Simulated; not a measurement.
# CuO3: a trial structure relaxed

Where does CuO3 go from the start given, anti-Li3N type (P6/mmm, No. 191)?

Computed with an electronic-structure code (DFT PBE, scalar-relativistic, plane waves, PAW, unless a step's input says otherwise).

## Step 1: The structure to begin with

The structure is hexagonal, space group P6/mmm (No. 191). The conventional cell has a = 3.436 Å, b = 3.436 Å, c = 3.626 Å, α = 90.00°, β = 90.00°, γ = 120.00°. Cu (site symmetry 6/mmm) has 8 O at 1.81 to 1.98 Å as nearest neighbours. O (site symmetry 6/mmm) is surrounded by 2 Cu at 1.81 Å. Around O (site symmetry -6m2) lie 3 Cu at 1.98 Å and 3 O at 1.98 Å.

Structure file:

```cif
data_structure
_symmetry_space_group_name_H-M 'P6/mmm'
_symmetry_Int_Tables_number 191
_cell_length_a 3.4358
_cell_length_b 3.4358
_cell_length_c 3.6262
_cell_angle_alpha 90.000
_cell_angle_beta 90.000
_cell_angle_gamma 120.000
_cell_volume 37.07
loop_
_atom_site_label
_atom_site_type_symbol
_atom_site_symmetry_multiplicity
_atom_site_Wyckoff_symbol
_atom_site_fract_x
_atom_site_fract_y
_atom_site_fract_z
_atom_site_occupancy
Cu1 Cu 1 a 0.00000 0.00000 0.00000 1
O1 O 1 b 0.00000 0.00000 0.50000 1
O2 O 2 c 0.33333 0.66667 0.00000 1
```

## Step 2: Quick check of gap, pressure and forces

File input.yaml:

```yaml
crystal:
  lattice:
    - [3.4358189579, 0.0, 0.0]
    - [-1.7179094789, 2.9755065004, 0.0]
    - [0.0, 0.0, 3.6261503715]
  atoms:
    - { symbol: Cu, position: [0.0, 0.0, 0.0], spin: 1.0 }
    - { symbol: O, position: [0.0, 0.0, 0.5] }
    - { symbol: O, position: [0.3333333333, 0.6666666667, 0.0] }
    - { symbol: O, position: [0.6666666667, 0.3333333333, 0.0] }
basis:
  ecutwfc: 420
kpoints:
  mp_grid: { grid: [6, 6, 6] }
hamiltonian:
  xc: pbe
scf:
  occupations: { method: gaussian, width: 0.1 }
  lower_state_search: "off"
output:
  forces: true
  stress: true
  eigenvalues: true
  populations: true
magnetization:
  spin_polarized: true
```

Started as:

```
$ dft run input.yaml --threads 1 --pin off --max-ram 2560MiB --backend cpu --events-out ev --progress --plain --runs-dir out
```

What it wrote, shortened:

```text
[...]
SCF converged after 24 iterations
Magnetization: 1.3348 μB (19.1674 up, 17.8326 down)
Absolute magnetization: 1.3600 μB (∫|ρ↑−ρ↓|, with the PAW one-centre terms)
Spin contamination: 0.0186 ħ² per cell (⟨S²⟩ above its minimum at these occupations)
Per-site moments (μB) at R_I (Å): [(0.1347379175076956, 0.747893514121875), (0.740599318769699, 0.747893514121875), (0.1521440730166645, 0.8182642876025167), (0.15214407301666458, 0.8182642876025167)]
Free energy (F): -8316.531779 eV
[...]
E sigma→0 (E₀):  -8316.525304 eV
Entropy (-TS):   -0.012949 eV (-3.237 meV/atom)
Fermi energy:    7.736433 eV
[...]
--- Forces (eV/Å), atoms counted from 1 ---
  atom   1  Cu     0.00000000     0.00000000     0.00000000
  atom   2  O      0.00000000     0.00000000     0.00000000
  atom   3  O      0.00000000    -0.00000000     0.00000000
  atom   4  O     -0.00000000     0.00000000     0.00000000
[...]
--- Stress (GPa, compression-positive) ---
       32.361685       0.000000       0.000000
        0.000000      32.361685       0.000000
        0.000000       0.000000      13.107139
  P = ⅓ Tr σ = 25.9435 GPa (259.435 kbar)
--- Band table (eV; the first three rows and the last of 56) ---
  k-point 0 ↑: bands = ["-106.0947", "-63.4800", "-63.3971", "-63.3971", "-13.1286", "-10.1332", "-7.1975", "0.4038", "0.4038", "2.2790", "4.2499", "4.2499", "4.8464", "4.8464", "5.2725", "6.0731", "7.1691", "7.1691", "7.3436", "7.3436", "7.6387", "16.5411", "19.3686"]
[...]
--- Löwdin populations: 4 sites ---
  site symbol       q [e]    m [muB]
     0     Cu     17.5086     0.0953
     1      O      6.4693     0.9293
     2      O      6.4302     0.1584
     3      O      6.4302     0.1584
  spilling = 0.004371 (of n_electrons = 37.000000)
```

Run time: 7.5 s. Hardware: 1 thread of Intel Xeon Platinum 8259CL at 2.50GHz (Skylake/Cascade Lake), shared host; peak memory 0.37 GiB.

Per atom:

```csv
atom,moment in the atom's sphere (μB),Löwdin electrons
Cu1,0.13,17.51
O2,0.74,6.47
O3,0.15,6.43
O4,0.15,6.43
```

The Löwdin counts miss 0.16 of the 37 electrons, which the atomic orbitals do not span, so they are no charges.

From the probe: pressure 25.9 GPa, largest force 0.00 eV/Å, gap on this mesh none (metal). With stress or forces this large, a rough relaxation on a coarse mesh goes ahead of the careful one.

## Step 3: Coarse relaxation

File input.yaml:

```yaml
crystal:
  lattice:
    - [3.4358189579, 0.0, 0.0]
    - [-1.7179094789, 2.9755065004, 0.0]
    - [0.0, 0.0, 3.6261503715]
  atoms:
    - { symbol: Cu, position: [0.0, 0.0, 0.0], spin: 0.15 }
    - { symbol: O, position: [0.0, 0.0, 0.5], spin: 0.81 }
    - { symbol: O, position: [0.3333333333, 0.6666666667, 0.0], spin: 0.17 }
    - { symbol: O, position: [0.6666666667, 0.3333333333, 0.0], spin: 0.17 }
basis:
  ecutwfc: 420
kpoints:
  mp_grid: { grid: [6, 6, 6] }
hamiltonian:
  xc: pbe
scf:
  occupations: { method: gaussian, width: 0.1 }
  lower_state_search: "off"
output:
  forces: true
  stress: true
  eigenvalues: true
  populations: true
magnetization:
  spin_polarized: true
relax:
  adjacent_minimum: "off"
  f_tol: 0.04
  max_steps: 70
  cell: { stress_tol: 0.4 }
```

Started as:

```
$ dft run input.yaml --threads 1 --pin off --max-ram 2560MiB --backend cpu --events-out ev --progress --plain --runs-dir out
```

What it wrote:

```text
Warning: RAYON_NUM_THREADS=1 ignored (pool sized by the plan → 1); use --threads N
Engine: dft, x86_64-unknown-linux-gnu
Pseudopotentials: kind: paw
Pseudopotential: Cu, paw, valence charge 19, recommended cutoff 420 eV (normal), Cu.paw
Pseudopotential: O, paw, valence charge 6, recommended cutoff 420 eV (normal), O.paw
Functional definition: PBE
  parameter kappa = 0.804
  parameter beta = 0.06672455060314922
  exchange = pbe_x(kappa = kappa, mu = beta*pi^2/3)
  correlation = pbe_c(beta = beta)
Crystal: 4 atoms, lattice volume = 37.071 Å³
Basis set: ecut = 420 eV, 721 PW (Γ), exchange–correlation on 48×48×50 points (8 copies of the dense FFT grid, shifted against one another)
Bands: 24, of which v1, the nominal top of the filled ones, is band 19 counted from 1 (18 counted from 0)
Symmetry: 24 space group operations
Space group: P6/mmm (ITA 191), of the structure as read, at distance tolerance 3.3e-5 Å
Magnetic group: BNS 191.233 (UNI 1463), of the structure as read, at distance tolerance 3.3e-5 Å
k-points: 28 of 216
Non-local potential: Cu, projectors of the file, l = 0: 3, l = 1: 2, l = 2: 3, l = 3: 1
Non-local potential: O, projectors of the file, l = 0: 2, l = 1: 2, l = 2: 1
PAW form: soft (Blöchl's): semilocal exchange-correlation on the pseudo side does not see the compensation charge
PAW one-centre angular grid: Cu, 590 points (default); XC on 64 Gauss nodes
PAW one-centre angular grid: O, 110 points (default); XC on 64 Gauss nodes
Initial density: superposition of atomic densities (chi_scale 0.1, normalization cell, long waves kept (reshape's long-wave potential 0.01 eV rms))
Starting moments: Σ|m| = 1.3 μB on 4 of 4 sites
Initial wavefunctions: pseudopotential atomic-orbital guess
Functional: x = pbe(κ = 0.804, μ = 0.2195149727645171), c = pbe(β = 0.06672455060314922)
SCF iter   1: F=—  HF=-8316.594077 eV  |F-HF|=—  |Δ(HF+E_count)|=         —  Δρ=7.39e-2 (↑6.78e-2 ↓7.39e-2)  dr2=5.80e0  dr2_m=1.05e-1  M=0.918 μB ∫|m|=0.931 μB  β_m=0.30  ethr=3.10e-3  ⟨swp⟩=4.8  Hψ=5106  notcnv=0
preconditioner: auto → none  [metal: Δε(μ)=0.016 eV  Ē_g=14.480 eV  σ=0.100 eV  W_gap=0.09  n_scr=8 (ndim 8)  ℏωp=32.8 eV  f_vac=0.083  D(μ)=3.57/eV (n_scr^D=52)  sad-step TF]
SCF iter   2: F=—  HF=-8316.503765 eV  |F-HF|=—  |Δ(HF+E_count)|=   9.03e-2  Δρ=8.10e-2 (↑5.41e-2 ↓8.10e-2)  dr2=3.59e0  dr2_m=1.77e-1  M=1.300 μB ∫|m|=1.306 μB  β_m=0.30  ethr=3.10e-3  ⟨swp⟩=2.0  Hψ=2594  notcnv=0  defer=39
SCF iter   3: F=—  HF=-8316.406592 eV  |F-HF|=—  |Δ(HF+E_count)|=   9.72e-2  Δρ=5.23e-2 (↑2.83e-2 ↓5.23e-2)  dr2=1.25e0  dr2_m=2.07e-1  M=1.445 μB ∫|m|=1.451 μB  β_m=0.30  ethr=3.10e-3  ⟨swp⟩=2.0  Hψ=2520  notcnv=0  defer=49
SCF iter   4: F=—  HF=-8316.417699 eV  |F-HF|=—  |Δ(HF+E_count)|=   1.11e-2  Δρ=3.72e-2 (↑2.78e-2 ↓3.72e-2)  dr2=7.98e-1  dr2_m=2.53e-2  M=1.238 μB ∫|m|=1.254 μB  β_m=0.30  ethr=3.10e-3  ⟨swp⟩=2.1  Hψ=1859  notcnv=0  defer=48
SCF iter   5: F=—  HF=-8316.637371 eV  |F-HF|=—  |Δ(HF+E_count)|=   2.20e-1  Δρ=4.22e-2 (↑1.97e-2 ↓4.22e-2)  dr2=1.48e0  dr2_m=4.97e-2  M=1.159 μB ∫|m|=1.177 μB  β_m=0.30  ethr=2.16e-3  ⟨swp⟩=2.2  Hψ=2432  notcnv=0  defer=35
SCF iter   6: F=—  HF=-8316.504551 eV  |F-HF|=—  |Δ(HF+E_count)|=   1.33e-1  Δρ=1.40e-2 (↑1.40e-2 ↓1.30e-2)  dr2=1.13e-1  dr2_m=2.09e-2  M=1.298 μB ∫|m|=1.312 μB  β_m=1.00  ethr=2.16e-3  ⟨swp⟩=2.0  Hψ=1651  notcnv=0  defer=36
SCF iter   7: F=—  HF=-8316.528012 eV  |F-HF|=—  |Δ(HF+E_count)|=   2.35e-2  Δρ=1.16e-2 (↑3.75e-3 ↓1.16e-2)  dr2=5.65e-2  dr2_m=1.64e-2  M=1.350 μB ∫|m|=1.369 μB  β_m=0.30  ethr=3.06e-4  ⟨swp⟩=2.0  Hψ=1894  notcnv=0  defer=42
SCF iter   8: F=—  HF=-8316.532294 eV  |F-HF|=—  |Δ(HF+E_count)|=   4.28e-3  Δρ=1.13e-2 (↑2.85e-3 ↓1.13e-2)  dr2=6.31e-2  dr2_m=1.13e-2  M=1.352 μB ∫|m|=1.372 μB  β_m=0.30  ethr=1.53e-4  ⟨swp⟩=1.0  Hψ=1316  notcnv=0  defer=42
SCF iter   9: F=—  HF=-8316.532029 eV  |F-HF|=—  |Δ(HF+E_count)|=   2.65e-4  Δρ=7.78e-3 (↑2.07e-3 ↓7.78e-3)  dr2=3.21e-2  dr2_m=4.96e-3  M=1.347 μB ∫|m|=1.368 μB  β_m=0.30  ethr=1.53e-4  ⟨swp⟩=1.0  Hψ=1300  notcnv=0  defer=42
SCF iter  10: F=—  HF=-8316.530635 eV  |F-HF|=—  |Δ(HF+E_count)|=   1.39e-3  Δρ=2.94e-3 (↑1.17e-3 ↓2.94e-3)  dr2=2.97e-3  dr2_m=1.08e-3  M=1.324 μB ∫|m|=1.346 μB  β_m=0.30  ethr=8.67e-5  ⟨swp⟩=1.1  Hψ=1320  notcnv=0  defer=42
SCF iter  11: F=—  HF=-8316.530938 eV  |F-HF|=—  |Δ(HF+E_count)|=   3.03e-4  Δρ=2.27e-3 (↑9.00e-4 ↓2.27e-3)  dr2=9.47e-4  dr2_m=7.43e-4  M=1.332 μB ∫|m|=1.355 μB  β_m=0.30  ethr=8.03e-6  ⟨swp⟩=1.1  Hψ=1466  notcnv=0  defer=41
SCF iter  12: F=—  HF=-8316.531150 eV  |F-HF|=—  |Δ(HF+E_count)|=   2.12e-4  Δρ=1.35e-3 (↑8.29e-4 ↓1.35e-3)  dr2=1.54e-4  dr2_m=3.85e-4  M=1.330 μB ∫|m|=1.353 μB  β_m=0.30  ethr=2.56e-6  ⟨swp⟩=1.4  Hψ=1341  notcnv=0  defer=41
SCF iter  13: F=—  HF=-8316.531276 eV  |F-HF|=—  |Δ(HF+E_count)|=   1.26e-4  Δρ=9.30e-4 (↑9.30e-4 ↓7.74e-4)  dr2=1.57e-4  dr2_m=2.15e-4  M=1.332 μB ∫|m|=1.355 μB  β_m=0.30  ethr=4.16e-7  ⟨swp⟩=1.9  Hψ=1565  notcnv=0  defer=41
Mixer restart at iter 13: flushing history
spin-set hold released at iteration 13 (site moments contracting): the magnetisation degrees of freedom join the quasi-Newton model from the next iteration; the mixer history was flushed
SCF iter  14: F=—  HF=-8316.531419 eV  |F-HF|=—  |Δ(HF+E_count)|=   1.43e-4  Δρ=1.42e-3 (↑5.72e-4 ↓1.42e-3)  dr2=8.69e-4  dr2_m=2.28e-4  M=1.330 μB ∫|m|=1.353 μB  β_m=0.19  ethr=4.16e-7  ⟨swp⟩=2.2  Hψ=1831  notcnv=0  defer=41  recentre
SCF iter  15: F=—  HF=-8316.531383 eV  |F-HF|=—  |Δ(HF+E_count)|=   3.53e-5  Δρ=8.99e-4 (↑8.99e-4 ↓8.14e-4)  dr2=5.06e-4  dr2_m=1.46e-4  M=1.333 μB ∫|m|=1.357 μB  β_m=0.04  ethr=4.16e-7  ⟨swp⟩=2.2  Hψ=1952  notcnv=0  defer=41
SCF iter  16: F=—  HF=-8316.531391 eV  |F-HF|=—  |Δ(HF+E_count)|=   8.20e-6  Δρ=6.05e-4 (↑5.53e-4 ↓6.05e-4)  dr2=2.09e-6  dr2_m=1.13e-4  M=1.332 μB ∫|m|=1.356 μB  β_m=0.06  ethr=4.16e-7  ⟨swp⟩=1.4  Hψ=1350  notcnv=0  defer=40
SCF iter  17: F=—  HF=-8316.531458 eV  |F-HF|=—  |Δ(HF+E_count)|=   6.71e-5  Δρ=3.97e-4 (↑3.17e-4 ↓3.97e-4)  dr2=2.63e-6  dr2_m=4.15e-5  M=1.333 μB ∫|m|=1.357 μB  β_m=0.17  ethr=5.65e-9  ⟨swp⟩=2.9  Hψ=2359  notcnv=0  defer=40
SCF iter  18: F=—  HF=-8316.531776 eV  |F-HF|=—  |Δ(HF+E_count)|=   3.17e-4  Δρ=9.69e-5 (↑9.69e-5 ↓9.01e-5)  dr2=1.28e-6  dr2_m=1.85e-6  M=1.335 μB ∫|m|=1.359 μB  β_m=0.59  ethr=5.65e-9  ⟨swp⟩=3.0  Hψ=2535  notcnv=0  defer=40
SCF iter  19: F=—  HF=-8316.531778 eV  |F-HF|=—  |Δ(HF+E_count)|=   2.71e-6  Δρ=6.71e-5 (↑1.78e-5 ↓6.71e-5)  dr2=1.13e-6  dr2_m=5.20e-7  M=1.335 μB ∫|m|=1.359 μB  β_m=0.78  ethr=3.47e-9  ⟨swp⟩=2.0  Hψ=2122  notcnv=0  defer=40
SCF iter  20: F=—  HF=-8316.531779 eV  |F-HF|=—  |Δ(HF+E_count)|=   2.75e-7  Δρ=4.89e-5 (↑2.52e-5 ↓4.89e-5)  dr2=1.40e-6  dr2_m=1.87e-7  M=1.335 μB ∫|m|=1.359 μB  β_m=0.70  ethr=3.05e-9  ⟨swp⟩=1.9  Hψ=1671  notcnv=0  defer=40
SCF iter  21: F=—  HF=-8316.531779 eV  |F-HF|=—  |Δ(HF+E_count)|=   3.98e-8  Δρ=2.95e-5 (↑1.49e-5 ↓2.95e-5)  dr2=5.22e-7  dr2_m=2.28e-8  M=1.335 μB ∫|m|=1.359 μB  β_m=0.56  ethr=3.05e-9  ⟨swp⟩=2.2  Hψ=1702  notcnv=0  defer=40
SCF iter  22: F=-8316.531779 eV  HF=-8316.531779 eV  |F-HF|=1.40e-9  |Δ(HF+E_count)|=   4.96e-8  Δρ=3.00e-6 (↑2.81e-6 ↓3.00e-6)  dr2=6.52e-10  dr2_m=2.60e-9  M=1.335 μB ∫|m|=1.359 μB  ethr=2.70e-10  ⟨swp⟩=5.8  Hψ=4706  notcnv=0
SCF 1 converged in 22 iterations: F = -8316.531779 eV  dr2 = 6.52e-10
relax step   1: F+E_penalty+E_count = -8316.53177867 eV  Δ(F+E_penalty+E_count) = +0.000e0 eV  max|allowed force component| = 2.220e-16 eV/Å  Δτ_max = 0.0000 Å  P = +25.944 GPa  Ω = 37.071 Å³  (22 SCF iters, dr2 threshold 1.00e-7 eV, accepted)
[... from here on, the SCF cycles and remarks between the steps are left out ...]
relax step   2: F+E_penalty+E_count = -8316.80469704 eV  Δ(F+E_penalty+E_count) = -2.729e-1 eV  max|allowed force component| = 1.110e-16 eV/Å  Δτ_max = 0.0000 Å  P = +13.113 GPa  Ω = 39.190 Å³  energy of the carried Pulay correction = -1.235e-2 eV  (12 SCF iters, dr2 threshold 4.00e-7 eV, accepted)
relax step   3: F+E_penalty+E_count = -8316.92688820 eV  Δ(F+E_penalty+E_count) = -1.222e-1 eV  max|allowed force component| = 1.249e-16 eV/Å  Δτ_max = 0.0000 Å  P = +2.107 GPa  Ω = 41.598 Å³  energy of the carried Pulay correction = -2.531e-2 eV  (12 SCF iters, dr2 threshold 4.00e-7 eV, accepted)
relax step   4: F+E_penalty+E_count = -8316.93203622 eV  Δ(F+E_penalty+E_count) = -5.148e-3 eV  max|allowed force component| = 2.822e-16 eV/Å  Δτ_max = 0.0000 Å  P = -0.181 GPa  Ω = 42.147 Å³  energy of the carried Pulay correction = -2.777e-2 eV  (9 SCF iters, dr2 threshold 4.00e-7 eV, accepted)
relax step   5: F+E_penalty+E_count = -8316.99488114 eV  Δ(F+E_penalty+E_count) = -6.284e-2 eV  max|allowed force component| = 1.619e-16 eV/Å  Δτ_max = 0.0000 Å  P = +2.069 GPa  Ω = 42.147 Å³  stress off target by 2.48e0 GPa  SCF on the basis re-selected at this cell (its energy is not comparable with the rows above)  (11 SCF iters)
relax step   6: F+E_penalty+E_count = -8316.99606261 eV  Δ(F+E_penalty+E_count) = -1.181e-3 eV  max|allowed force component| = 6.939e-17 eV/Å  Δτ_max = 0.0000 Å  P = +0.241 GPa  Ω = 42.731 Å³  energy of the carried Pulay correction = -3.472e-3 eV  (9 SCF iters, dr2 threshold 4.00e-7 eV, accepted)
relax step   7: F+E_penalty+E_count = -8316.99965832 eV  Δ(F+E_penalty+E_count) = -3.596e-3 eV  max|allowed force component| = 3.238e-17 eV/Å  Δτ_max = 0.0000 Å  P = +0.267 GPa  Ω = 42.731 Å³  stress off target by 4.03e-1 GPa  SCF on the basis re-selected at this cell (its energy is not comparable with the rows above)  (8 SCF iters)
relax step   8: F+E_penalty+E_count = -8316.99937212 eV  Δ(F+E_penalty+E_count) = +2.862e-4 eV  max|allowed force component| = 3.331e-16 eV/Å  Δτ_max = 0.0000 Å  P = +0.020 GPa  Ω = 42.813 Å³  energy of the carried Pulay correction = -4.243e-4 eV  (6 SCF iters, dr2 threshold 4.00e-7 eV, accepted)
relax step   9: F+E_penalty+E_count = -8316.99975670 eV  Δ(F+E_penalty+E_count) = -3.846e-4 eV  max|allowed force component| = 2.961e-16 eV/Å  Δτ_max = 0.0000 Å  P = +0.022 GPa  Ω = 42.813 Å³  stress off target by 3.68e-2 GPa  SCF on the basis re-selected at this cell (its energy is not comparable with the rows above)  (7 SCF iters)
basis re-selected at this cell: Δ(F+E_penalty+E_count) = -3.846e-4 eV, ΔP = +0.002 GPa vs the last step (what re-selecting the basis moved, of the pressure what is left beyond the Pulay correction that the steps carried, after the strain that the cell walked since its last selection, with what the two solves' SCF thresholds leave and, on support functions, any second-order correction that the steps lacked; it is no measure of the basis error at this ecutwfc). This SCF's stress stands 3.68e-2 GPa from its target on what of the cell is left free (relax.cell.stress_tol is 4.00e-1 GPa) and its largest allowed force component is 2.96e-16 eV/Å (relax.f_tol is 4.00e-2 eV/Å): within both
SCF converged after 7 iterations
Magnetization: 1.6438 μB (19.3219 up, 17.6781 down)
Absolute magnetization: 1.6779 μB (∫|ρ↑−ρ↓|, with the PAW one-centre terms)
Spin contamination: 0.0230 ħ² per cell (⟨S²⟩ above its minimum at these occupations)
Per-site moments (μB) at R_I (Å): [(0.17195295234645966, 0.7582084602654158), (0.7878281452392019, 0.7582084602654158), (0.26182279616645204, 0.8733496511076765), (0.2618227961664519, 0.8733496511076765)]
Free energy (F): -8316.999757 eV
Harris-Foulkes:  -8316.999757 eV  (|F-HF|=6.35e-10)
Internal energy: -8316.983775 eV  (E = F + TS)
E sigma→0 (E₀):  -8316.991766 eV
Entropy (-TS):   -0.015981 eV (-3.995 meV/atom)
Fermi energy:    5.616607 eV
--- Per-component energies (eV) ---
  E_band       = -613.475831
  E_kinetic    = 803.908292
  E_local      = -6543.678207  (includes V_loc(G=0)·N_el)
  E_nonlocal   = 524.453304
  E_hartree    = 2761.455787
  E_xc         = -305.139271
  E_vxc        = -390.244557  (∫ρ·V_xc dr)
  E_paw        = -2120.739281  (= ΣΔE_a)
  E_vpaw       = -530.835741  (= ΣTr[D̂ρ^β])
  E_aug_tail   = 0.006614  (compensation charges beyond the density's cutoff)
  E_ewald      = -3437.251012
  E_smearing   = -0.015981  (= −TS)
  E_closure    = 0.000000  (closes the sum)
  Σ components = -8316.999757   (vs F -8316.999757, Δ=0.00e0)
--- Forces (eV/Å), atoms counted from 1 ---
  atom   1  Cu     0.00000000    -0.00000000     0.00000000
  atom   2  O      0.00000000     0.00000000     0.00000000
  atom   3  O      0.00000000    -0.00000000     0.00000000
  atom   4  O     -0.00000000     0.00000000     0.00000000
  max |Σ_I F_I| component: 3.70e-17 eV/Å
--- Stress (GPa, compression-positive) ---
        0.036760       0.000000       0.000000
        0.000000       0.036760       0.000000
        0.000000       0.000000      -0.006500
  P = ⅓ Tr σ = 0.0223 GPa (0.223 kbar)
--- Band table (eV; the first three rows and the last of 56) ---
  k-point 0 ↑: bands = ["-107.8034", "-65.3086", "-65.0413", "-65.0413", "-13.9519", "-12.0998", "-9.6186", "-0.3075", "-0.3075", "0.8797", "2.5027", "2.5027", "2.7463", "2.7463", "3.2577", "3.9647", "4.8742", "4.8742", "5.1519", "5.1519", "5.3379", "13.0545", "16.5190", "21.4808"]
  k-point 1 ↑: bands = ["-107.8034", "-65.3087", "-65.0413", "-65.0413", "-13.8631", "-12.1231", "-9.6135", "-0.2985", "-0.2985", "0.2744", "1.9773", "1.9773", "2.9741", "3.3715", "3.3715", "4.5309", "4.8770", "4.8770", "5.1070", "5.1070", "5.2923", "13.6850", "16.8895", "21.1176"]
  k-point 2 ↑: bands = ["-107.8034", "-65.3088", "-65.0413", "-65.0413", "-13.6667", "-12.1861", "-9.6032", "-0.6362", "-0.2807", "-0.2807", "1.5553", "1.5553", "2.5820", "4.0591", "4.0591", "4.8825", "4.8825", "4.9517", "4.9517", "5.2010", "5.2016", "15.2090", "17.4179", "20.4922"]
  k-point 27 ↓: bands = ["-107.5711", "-64.9935", "-64.8631", "-64.8631", "-11.3607", "-11.3607", "-10.6433", "-1.3036", "-0.2378", "1.3531", "1.3531", "2.1910", "2.1910", "4.4679", "4.4679", "4.7156", "4.7156", "6.2899", "6.2899", "6.8578", "6.9652", "17.9094", "18.7322", "20.5522"]
--- Relaxed structure (6 steps of the walk, 6 accepted, 3 SCFs on fresh bases) ---
  F+E_penalty+E_count = -8316.99975670 eV   max|allowed force component| = 2.961e-16 eV/Å   (the final SCF, on the basis selected at the relaxed cell)
  cell:  # Å, volume = 42.8129 Å³
    - [3.667117499372239, -3.081080032985825e-11, 0.0]
    - [-1.8335587496594365, 3.17581691313423, 0.0]
    - [0.0, 0.0, 3.6761622315898954]
  atoms:
    - { symbol: Cu, position: [1.1307199336671163e-35, 9.034687753812462e-35, 0.0] }
    - { symbol: O, position: [1.2506961989404406e-35, -6.607458207991941e-35, 0.4999999999999999] }
    - { symbol: O, position: [0.3333333333333333, 0.6666666666666669, 0.0] }
    - { symbol: O, position: [0.6666666666666667, 0.3333333333333333, 0.0] }
--- Löwdin populations: 4 sites ---
  site symbol       q [e]    m [muB]
     0     Cu     17.5727     0.1238
     1      O      6.4529     0.9792
     2      O      6.4109     0.2745
     3      O      6.4109     0.2745
  spilling = 0.004125 (of n_electrons = 37.000000)
```

It took 50 s on 1 thread of Intel Xeon Platinum 8259CL at 2.50GHz (Skylake/Cascade Lake), shared host; peak memory 0.4 GiB.

The steps of the relaxation:

| step | energy from step 1 (eV/cell) | largest force component (eV/Å) | pressure (GPa) | volume (Å³) |
| --- | --- | --- | --- | --- |
| 1 | 0.0000 | 0.0000 | 25.94 | 37.07 |
| 2 | -0.2729 | 0.0000 | 13.11 | 39.19 |
| 3 | -0.3951 | 0.0000 | 2.11 | 41.60 |
| 4 | -0.4003 | 0.0000 | -0.18 | 42.15 |
| 5 | -0.4631 | 0.0000 | 2.07 | 42.15 |
| 6 | -0.4643 | 0.0000 | 0.24 | 42.73 |
| 7 | -0.4679 | 0.0000 | 0.27 | 42.73 |
| 8 | -0.4676 | 0.0000 | 0.02 | 42.81 |
| 9 | -0.4680 | 0.0000 | 0.02 | 42.81 |

Step 1 is the start. Steps 5, 7, 9 each repeat the geometry before them on a plane-wave basis chosen anew, so the energy can jump there without any move.

|  | before | after | change |
| --- | --- | --- | --- |
| a (Å) | 3.436 | 3.667 | +6.7 % |
| b (Å) | 3.436 | 3.667 | +6.7 % |
| c (Å) | 3.626 | 3.676 | +1.4 % |
| volume (Å³/atom) | 9.27 | 10.70 | +15.5 % |
| shortest distance (Å) | 1.813 | 1.838 | +1.4 % |
| space group (0.01 Å) | P6/mmm | P6/mmm | same |

Forces and stress were held to the start's 24 operations: a distortion of lower symmetry was not tested.

Per atom:

```csv
atom,moment in the atom's sphere (μB),Löwdin electrons
Cu1,0.17,17.57
O2,0.79,6.45
O3,0.26,6.41
O4,0.26,6.41
```

The Löwdin counts miss 0.15 of the 37 electrons, which the atomic orbitals do not span, so they are no charges.

(Part 1 of 2 ends here.)
